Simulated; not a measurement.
# 128-atom supercell of diamond C with displaced atoms

How much do forces and the gap depend on the functional when the atoms are displaced? Levels: PBE and HSE06.

Method: density functional theory, PAW datasets, plane waves.

### Step 1. Starting point

128 atoms (128 C); a = 10.052 Å, b = 10.052 Å, c = 10.052 Å, α = 60.00°, β = 60.00°, γ = 60.00°. All atoms were shaken off their sites by about 0.08 Å along each axis.

The runs, in order: (2) PBE single point at the Γ point alone, on 1 × data-centre GPU with 2 threads; (3) HSE06 single point at the Γ point alone, on 1 × data-centre GPU with 2 threads.

### Step 2. PBE single point

in.yaml

```yaml
crystal:
  lattice:
    - [0.000000, 7.107606, 7.107606]
    - [7.107606, 0.000000, 7.107606]
    - [7.107606, 7.107606, 0.000000]
  atoms:
    - { symbol: C, position: [0.998748, 0.990911, 0.009322] }
    - { symbol: C, position: [0.482893, 0.003456, 0.010449] }
    - { symbol: C, position: [0.997869, 0.503769, 0.987938] }
    - { symbol: C, position: [0.003111, 0.994598, 0.508186] }
    - { symbol: C, position: [0.255162, 0.233917, 0.261268] }
    - { symbol: C, position: [0.522230, 0.485435, 0.007914] }
    - { symbol: C, position: [0.509229, 0.002784, 0.503223] }
    - { symbol: C, position: [0.757940, 0.251635, 0.256973] }
    - { symbol: C, position: [0.010589, 0.492350, 0.505136] }
    - { symbol: C, position: [0.252055, 0.754137, 0.239265] }
    - { symbol: C, position: [0.250065, 0.245556, 0.755317] }
    - { symbol: C, position: [0.497503, 0.488480, 0.508893] }
    - { symbol: C, position: [0.738683, 0.750941, 0.253152] }
    - { symbol: C, position: [0.750424, 0.247847, 0.740939] }
    - { symbol: C, position: [0.245310, 0.754096, 0.747177] }
    - { symbol: C, position: [0.747717, 0.747610, 0.757145] }
    - { symbol: C, position: [0.077930, 0.061301, 0.046549] }
    - { symbol: C, position: [0.567475, 0.063474, 0.068735] }
    - { symbol: C, position: [0.043202, 0.571867, 0.063016] }
    - { symbol: C, position: [0.044654, 0.075716, 0.570056] }
    - { symbol: C, position: [0.309352, 0.317532, 0.304727] }
    - { symbol: C, position: [0.568091, 0.580043, 0.048644] }
    - { symbol: C, position: [0.584782, 0.054657, 0.560238] }
    - { symbol: C, position: [0.822872, 0.308300, 0.295566] }
    - { symbol: C, position: [0.056520, 0.562776, 0.569989] }
    - { symbol: C, position: [0.319368, 0.813422, 0.296683] }
    - { symbol: C, position: [0.311823, 0.316048, 0.815901] }
    - { symbol: C, position: [0.560431, 0.578912, 0.554211] }
    - { symbol: C, position: [0.814691, 0.808659, 0.313752] }
    - { symbol: C, position: [0.797391, 0.324849, 0.811791] }
    - { symbol: C, position: [0.323019, 0.807565, 0.806599] }
    - { symbol: C, position: [0.826210, 0.806669, 0.788407] }
    - { symbol: C, position: [0.008862, 0.996794, 0.232933] }
    - { symbol: C, position: [0.250974, 0.251440, 0.993604] }
    - { symbol: C, position: [0.492974, 0.992472, 0.248394] }
    - { symbol: C, position: [0.757518, 0.248502, 0.997082] }
    - { symbol: C, position: [0.006091, 0.516461, 0.235249] }
    - { symbol: C, position: [0.275552, 0.733500, 0.998435] }
    - { symbol: C, position: [0.988151, 0.999183, 0.743594] }
    - { symbol: C, position: [0.260822, 0.232164, 0.500309] }
    - { symbol: C, position: [0.498237, 0.493554, 0.248345] }
    - { symbol: C, position: [0.732448, 0.772320, 0.014236] }
    - { symbol: C, position: [0.490742, 0.015383, 0.744559] }
    - { symbol: C, position: [0.741335, 0.248343, 0.515733] }
    - { symbol: C, position: [0.007463, 0.499999, 0.748827] }
    - { symbol: C, position: [0.242170, 0.749238, 0.501303] }
    - { symbol: C, position: [0.499265, 0.498996, 0.741196] }
    - { symbol: C, position: [0.767503, 0.739479, 0.504976] }
    - { symbol: C, position: [0.053802, 0.058093, 0.307680] }
    - { symbol: C, position: [0.301052, 0.307413, 0.079727] }
    - { symbol: C, position: [0.554852, 0.055558, 0.310610] }
    - { symbol: C, position: [0.804699, 0.314412, 0.068343] }
    - { symbol: C, position: [0.074972, 0.568201, 0.302363] }
    - { symbol: C, position: [0.324661, 0.804875, 0.064024] }
    - { symbol: C, position: [0.069592, 0.057917, 0.801294] }
    - { symbol: C, position: [0.306862, 0.283171, 0.567049] }
    - { symbol: C, position: [0.580639, 0.558571, 0.306430] }
    - { symbol: C, position: [0.801262, 0.818138, 0.059172] }
    - { symbol: C, position: [0.558309, 0.050114, 0.822449] }
    - { symbol: C, position: [0.806229, 0.301651, 0.574559] }
    - { symbol: C, position: [0.058427, 0.556304, 0.834294] }
    - { symbol: C, position: [0.323404, 0.832124, 0.543110] }
    - { symbol: C, position: [0.596873, 0.555249, 0.805101] }
    - { symbol: C, position: [0.812858, 0.821027, 0.555731] }
    - { symbol: C, position: [0.998681, 0.253843, 0.005015] }
    - { symbol: C, position: [0.250849, 0.985027, 0.242868] }
    - { symbol: C, position: [0.486111, 0.255291, 0.005466] }
    - { symbol: C, position: [0.769632, 0.000159, 0.245748] }
    - { symbol: C, position: [0.009331, 0.764747, 0.981925] }
    - { symbol: C, position: [0.000612, 0.251723, 0.495608] }
    - { symbol: C, position: [0.221868, 0.504732, 0.262604] }
    - { symbol: C, position: [0.477544, 0.767008, 0.002709] }
    - { symbol: C, position: [0.242527, 0.010546, 0.747313] }
    - { symbol: C, position: [0.504058, 0.255238, 0.508667] }
    - { symbol: C, position: [0.753233, 0.523387, 0.249941] }
    - { symbol: C, position: [0.752987, 0.015000, 0.730505] }
    - { symbol: C, position: [0.993979, 0.755622, 0.504857] }
    - { symbol: C, position: [0.248390, 0.502040, 0.749915] }
    - { symbol: C, position: [0.513291, 0.754450, 0.479790] }
    - { symbol: C, position: [0.750530, 0.494332, 0.747942] }
    - { symbol: C, position: [0.068932, 0.296709, 0.057047] }
    - { symbol: C, position: [0.299887, 0.062694, 0.305943] }
    - { symbol: C, position: [0.579783, 0.288462, 0.065848] }
    - { symbol: C, position: [0.817560, 0.072088, 0.308437] }
    - { symbol: C, position: [0.056028, 0.817763, 0.065279] }
    - { symbol: C, position: [0.068257, 0.332531, 0.543803] }
    - { symbol: C, position: [0.310414, 0.578990, 0.315164] }
    - { symbol: C, position: [0.567024, 0.807466, 0.062068] }
    - { symbol: C, position: [0.314143, 0.069540, 0.790013] }
    - { symbol: C, position: [0.548108, 0.316815, 0.560708] }
    - { symbol: C, position: [0.807899, 0.556353, 0.307934] }
    - { symbol: C, position: [0.801700, 0.074304, 0.802080] }
    - { symbol: C, position: [0.073651, 0.788962, 0.564743] }
    - { symbol: C, position: [0.324495, 0.563662, 0.804262] }
    - { symbol: C, position: [0.568295, 0.805968, 0.572563] }
    - { symbol: C, position: [0.829171, 0.557521, 0.821265] }
    - { symbol: C, position: [0.239423, 0.028283, 0.977008] }
    - { symbol: C, position: [0.749761, 0.004915, 0.001399] }
    - { symbol: C, position: [0.003322, 0.239262, 0.252115] }
    - { symbol: C, position: [0.244895, 0.505803, 0.004291] }
    - { symbol: C, position: [0.245477, 0.984905, 0.519897] }
    - { symbol: C, position: [0.508042, 0.249176, 0.239972] }
    - { symbol: C, position: [0.748742, 0.497920, 0.992250] }
    - { symbol: C, position: [0.752788, 0.990370, 0.505928] }
    - { symbol: C, position: [0.015611, 0.750151, 0.234250] }
    - { symbol: C, position: [0.001239, 0.266076, 0.735814] }
    - { symbol: C, position: [0.253735, 0.505721, 0.504696] }
    - { symbol: C, position: [0.495500, 0.754901, 0.245195] }
    - { symbol: C, position: [0.488328, 0.259405, 0.750237] }
    - { symbol: C, position: [0.733036, 0.512691, 0.510896] }
    - { symbol: C, position: [0.991851, 0.746788, 0.751561] }
    - { symbol: C, position: [0.513743, 0.754490, 0.728307] }
    - { symbol: C, position: [0.306221, 0.066527, 0.058005] }
    - { symbol: C, position: [0.813819, 0.053197, 0.071257] }
    - { symbol: C, position: [0.061210, 0.302795, 0.312571] }
    - { symbol: C, position: [0.307601, 0.573141, 0.071907] }
    - { symbol: C, position: [0.313200, 0.058686, 0.567296] }
    - { symbol: C, position: [0.561062, 0.299648, 0.309543] }
    - { symbol: C, position: [0.807515, 0.557180, 0.063827] }
    - { symbol: C, position: [0.810383, 0.071329, 0.569794] }
    - { symbol: C, position: [0.052522, 0.811305, 0.309507] }
    - { symbol: C, position: [0.073019, 0.310342, 0.817072] }
    - { symbol: C, position: [0.319739, 0.564473, 0.554295] }
    - { symbol: C, position: [0.563649, 0.815949, 0.310402] }
    - { symbol: C, position: [0.559430, 0.313554, 0.814897] }
    - { symbol: C, position: [0.817459, 0.547678, 0.564991] }
    - { symbol: C, position: [0.064575, 0.828551, 0.808112] }
    - { symbol: C, position: [0.583927, 0.812408, 0.798866] }
kpoints:
  mp_grid: { grid: [1, 1, 1] }
hamiltonian:
  xc: pbe
scf:
  occupations: { method: fermi_dirac, width: 0.01 }
output:
  forces: true
  eigenvalues: true
  populations: true
  eigenstates: { kpoints: [[0, 0, 0]], e_range: [-6.0, 6.0], localisation: true }
```

### Step 3. Single point with HSE06

Changes to in.yaml since step 2:

```diff
@@ -137,3 +137,3 @@
 hamiltonian:
-  xc: pbe
+  xc: hse06
 scf:
```

Q: Predict the outcome of this session. Wanted: for each run, top filled to lowest empty; force change.

The runs gave:

| level | time | top filled to lowest empty (eV) | force change (eV/Å rms) |
| --- | --- | --- | --- |
| PBE | 4.1 s (GPU) | 1.94 | 0 |
| HSE06 | 35 s (GPU) | 2.98 | 0.263 |

**What this shows.** At the same k points, PBE gives a spacing 1.04 eV smaller than the 2.98 eV of HSE06. Semilocal functionals narrow gaps through self-interaction; exact exchange undoes part of it. The price of HSE06 is about 8.5 times the time of PBE here. HSE06 forces are 5 % stiffer than those of PBE by the slope, and differ by 0.26 eV/Å rms. With one k point the spacing samples only the states that fold onto it, so it can exceed the gap over the zone.
